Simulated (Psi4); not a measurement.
**C2H7AlO (SMILES C[CH2][AlH][OH]): OMP2/6-31G(d) (density fitting for correlation, spherical functions)**

Aim: the vertical ionisation energy of C2H7AlO at OMP2/6-31G* (density fitting for correlation, spherical functions), from 2 runs. 

Program for the calculation: Psi4 1.11.

1 further run of the same task is left out (set aside as unsound or not needed). Runs told in other sessions of the task aren't counted.

## 1. The system as given

C2H7AlO has 11 atoms, charge 0, and is taken as a singlet. As SMILES, `C[CH2][AlH][OH]`. The shape is that of a PBE0-D4/def2-TZVP optimisation. This is one conformer, not always the lowest.

Bond lengths: C1–C2 1.529 Å, C2–Al3 1.957 Å, Al3–O4 1.701 Å, C1–H5 1.094 Å, C1–H6 1.094 Å, C1–H7 1.094 Å, C2–H8 1.098 Å, C2–H9 1.098 Å, Al3–H10 1.582 Å, O4–H11 0.956 Å. Some angles: C1–C2–Al3 116.3°, C2–Al3–O4 121.1°, C1–C2–H8 110.2°, C1–C2–H9 110.2°, Al3–C2–H8 107.6°, Al3–C2–H9 107.6°, C2–C1–H5 111.7°, C2–C1–H6 112.3°, C2–C1–H7 111.7°, C2–Al3–H10 123.9°.

## 2. The energy at OMP2/6-31G(d) (density fitting for correlation, spherical functions)

The input, job.json:

```json
{
  "schema_name": "qcschema_input",
  "schema_version": 1,
  "molecule": {
    "schema_name": "qcschema_molecule",
    "schema_version": 2,
    "symbols": ["C", "C", "Al", "O", "H", "H", "H", "H", "H", "H", "H"],
    "geometry": [-2.10061956, 1.56733885, 0.20106686, 0.33240283, 0.73321374, 1.51556035, 2.37066142, -1.79127139, -0.26040426, 1.44110514, -2.97972015, -3.09782804, -3.38449949, -0.02248774, -0.11092692, -3.14185865, 2.97631865, 1.29937568, -1.72078461, 2.40618827, -1.64954193, -0.0931635, -0.01889726, 3.40282983, 1.54730775, 2.37500779, 1.8857577, 4.95542882, -2.87748597, 0.77932305, -0.08277, -2.4757302, -3.92647294],
    "molecular_charge": 0,
    "molecular_multiplicity": 1,
    "fix_symmetry": "c1"
  },
  "driver": "energy",
  "model": {
    "method": "omp2",
    "basis": "6-31G*"
  },
  "keywords": {
    "puream": true,
    "e_convergence": 1e-09,
    "d_convergence": 1e-08,
    "scf_type": "pk",
    "num_frozen_docc": 8
  }
}
```

Command:

```sh
$ psi4 --qcschema job.json -n 1 --memory 2200MB
```

stdout:

```text
[...]
  Running in c1 symmetry.
[...]
  Nuclear repulsion =  154.697806253555740
[...]
  Multiplicity = 1
[...]
  Nalpha       = 20
  Nbeta        = 20
[...]
    Number of basis functions: 74
[...]
   @RHF iter   1:  -396.44884409038025   -1.07303e+00   7.87765e-03 ADIIS/DIIS
[...]
   @RHF iter  11:  -396.61547258399128   -6.82121e-12   7.74124e-09 DIIS
[...]
    Orbital Energies [Eh]
    ---------------------
    Doubly Occupied:
       1A    -58.445451     2A    -20.530582     3A    -11.218852
       4A    -11.198299     5A     -4.873542     6A     -3.188960
       7A     -3.186647     8A     -3.184979     9A     -1.292190
      10A     -1.011848    11A     -0.832086    12A     -0.670853
      13A     -0.598619    14A     -0.584202    15A     -0.519271
      16A     -0.512482    17A     -0.489147    18A     -0.484204
      19A     -0.469099    20A     -0.387448
[...]
  @RHF Final Energy:  -396.61547258399128
   => Energetics <=
    Nuclear Repulsion Energy =            154.6978062535557399
    One-Electron Energy =                -855.2690350122310292
    Two-Electron Energy =                 303.9557561746839838
    Total Energy =                       -396.6154725839912771
[...]
 Multipole Moments:
 ------------------------------------------------------------------------------------
     Multipole            Electronic (a.u.)      Nuclear  (a.u.)        Total (a.u.)
 ------------------------------------------------------------------------------------
 L = 1.  Multiply by 2.5417464519 to convert [e a0] to [Debye]
 Dipole X            :          4.1093850           -4.6868172           -0.5774322
 Dipole Y            :         -4.1956108            4.7045078            0.5088970
 Dipole Z            :         -2.1510283            2.3355370            0.1845087
 Magnitude           :                                                    0.7914844
[...]
	Warning: cc_lambda option is changed to TRUE
	For this residual convergence, default PCG convergence is:     1.00e-07
[...]
	DF-MP2 Total Energy (a.u.)         :  -397.10911903195336
[...]
	DF-MP2 Total Energy (a.u.)         :  -397.11456000934214
[...]
	DF-OMP2 Total Energy (a.u.)        :  -397.11456000934504
[...]
```

The result, in JSON:

```text
{
 "driver": "energy",
 "model": {
  "method": "omp2",
  "basis": "6-31G*"
 },
 "success": true,
 "return_result": -397.11456000934504,
 "properties": {
  "calcinfo_nbasis": 74,
  "calcinfo_nmo": 74,
  "calcinfo_nalpha": 20,
  "calcinfo_nbeta": 20,
  "calcinfo_natom": 11,
  "nuclear_repulsion_energy": 154.69780625355574,
  "return_energy": -397.11456000934504,
  "scf_one_electron_energy": -855.269035012231,
  "scf_two_electron_energy": 303.955756174684,
  "scf_dipole_moment": [-0.5774321850796351, 0.5088970306105196, 0.18450866883148365],
  "scf_total_energy": -396.6154725839913,
  "scf_iterations": 11,
  "mp2_singles_energy": 0.0,
  "mp2_doubles_energy": -0.49364644796209456,
  "mp2_correlation_energy": -0.4936464479620781,
  "mp2_total_energy": -397.10911903195336
 }
}
```

Wall time 10 s (1 thread of AMD EPYC 9R45 (Zen 5), shared host); peak memory 0.28 GiB.

## 3. The doublet cation at the same level

The input, c2h7alo.inp:

```
memory 2200 mb

molecule {
  1 2
  C     -1.111600     0.829400     0.106400
  C      0.175900     0.388000     0.802000
  Al     1.254500    -0.947900    -0.137800
  O      0.762600    -1.576800    -1.639300
  H     -1.791000    -0.011900    -0.058700
  H     -1.662600     1.575000     0.687600
  H     -0.910600     1.273300    -0.872900
  H     -0.049300    -0.010000     1.800700
  H      0.818800     1.256800     0.997900
  H      2.622300    -1.522700     0.412400
  H     -0.043800    -1.310100    -2.077800
  units angstrom
  symmetry c1
  no_reorient
  no_com
}

set basis 6-31G*
set reference uhf
set puream true
set e_convergence 1e-09
set d_convergence 1e-08
set scf_type pk
set num_frozen_docc 8
set maxiter 100

energy("omp2")
```

Command:

```sh
$ psi4 -i c2h7alo.inp -o c2h7alo.out -n 1
```

c2h7alo.out:

```text
[...]
  Running in c1 symmetry.
[...]
  Nuclear repulsion =  154.697806134129877
[...]
  Multiplicity = 2
[...]
  Nalpha       = 20
  Nbeta        = 19
[...]
    Number of basis functions: 74
[...]
   @UHF iter   1:  -396.11628501966851   -7.40475e-01   7.13752e-03 DIIS/ADIIS
[...]
   @UHF iter  19:  -396.27918070062242   -2.27374e-12   5.23440e-09 DIIS
[...]
   @S^2 Observed:                7.718912986E-01
[...]
    Orbital Energies [Eh]
    ---------------------
    Alpha Occupied:
       1A    -58.721381     2A    -20.734522     3A    -11.518357
       4A    -11.443902     5A     -5.144482     6A     -3.462037
       7A     -3.458051     8A     -3.454636     9A     -1.491459
      10A     -1.297357    11A     -1.103281    12A     -0.879623
      13A     -0.864860    14A     -0.853541    15A     -0.784972
      16A     -0.736718    17A     -0.730945    18A     -0.700958
      19A     -0.681931    20A     -0.680597
    Alpha Virtual:
      21A     -0.109381    22A     -0.077188    23A     -0.037886
      24A      0.030465    25A      0.042503    26A      0.046024
[...]
  @UHF Final Energy:  -396.27918070062242
   => Energetics <=
    Nuclear Repulsion Energy =            154.6978061341298769
    One-Electron Energy =                -845.4971092332264107
    Two-Electron Energy =                 294.5201223984740864
    Total Energy =                       -396.2791807006224190
  UHF NO Occupations:
  HONO-2 :   18  A 1.9985631
  HONO-1 :   19  A 1.9920473
  HONO-0 :   20  A 1.0000000
  LUNO+0 :   21  A 0.0079527
  LUNO+1 :   22  A 0.0014369
[...]
 Multipole Moments:
 ------------------------------------------------------------------------------------
     Multipole            Electronic (a.u.)      Nuclear  (a.u.)        Total (a.u.)
 ------------------------------------------------------------------------------------
 L = 1.  Multiply by 2.5417464519 to convert [e a0] to [Debye]
 Dipole X            :        -29.5790096           29.8177996            0.2387899
 Dipole Y            :         31.3377832          -30.9580603            0.3797229
 Dipole Z            :         17.0500697          -16.1877719            0.8622978
 Magnitude           :                                                    0.9719915
[...]
	Warning: cc_lambda option is changed to TRUE
	For this residual convergence, default PCG convergence is:     1.00e-07
[...]
	DF-SCS-MP2 Total Energy (a.u.)     :  -396.75177627575533
	DF-SOS-MP2 Total Energy (a.u.)     :  -396.74983878781967
[...]
	DF-SCS-OMP2 Total Energy (a.u.)    :  -396.76028332296312
	DF-SOS-OMP2 Total Energy (a.u.)    :  -396.71947619995080
	DF-SCS(N)-OMP2 Total Energy (a.u.) :  -396.48129258142228
[...]
	DF-OMP2 Total Energy (a.u.)        :  -396.76629003090005
[...]
```

Run time: 28 s. Hardware: 1 thread of AMD EPYC 9R45 (Zen 5), shared host; peak memory 0.28 GiB.

## 4. Outcome

Level: OMP2/6-31G* (density fitting for correlation, spherical functions), 8 core orbitals frozen.

| quantity | value |
| --- | --- |
| singlet C2H7AlO: total energy | -397.11456 Eh |
| singlet C2H7AlO: HOMO energy (Hartree–Fock orbitals) | -10.54 eV |
| singlet C2H7AlO: LUMO energy (Hartree–Fock orbitals) | 2.30 eV |
| singlet C2H7AlO: HOMO–LUMO gap (Hartree–Fock orbitals) | 12.84 eV |
| singlet C2H7AlO: correlation energy (8 core orbitals frozen) | -499.1 mEh |
| doublet cation: total energy | -396.76629 Eh |
| doublet cation: HOMO energy (Hartree–Fock orbitals) (highest over α and β) | -17.70 eV |
| doublet cation: LUMO energy (Hartree–Fock orbitals) (lowest over α and β) | -7.79 eV |
| doublet cation: correlation energy (8 core orbitals frozen) | -487.1 mEh |
| doublet cation: ⟨S²⟩ of the reference determinant | 0.772 |
| vertical ionisation energy (to the doublet cation) | 9.477 eV |

Removing an electron at fixed nuclei costs 9.48 eV (219 kcal/mol).
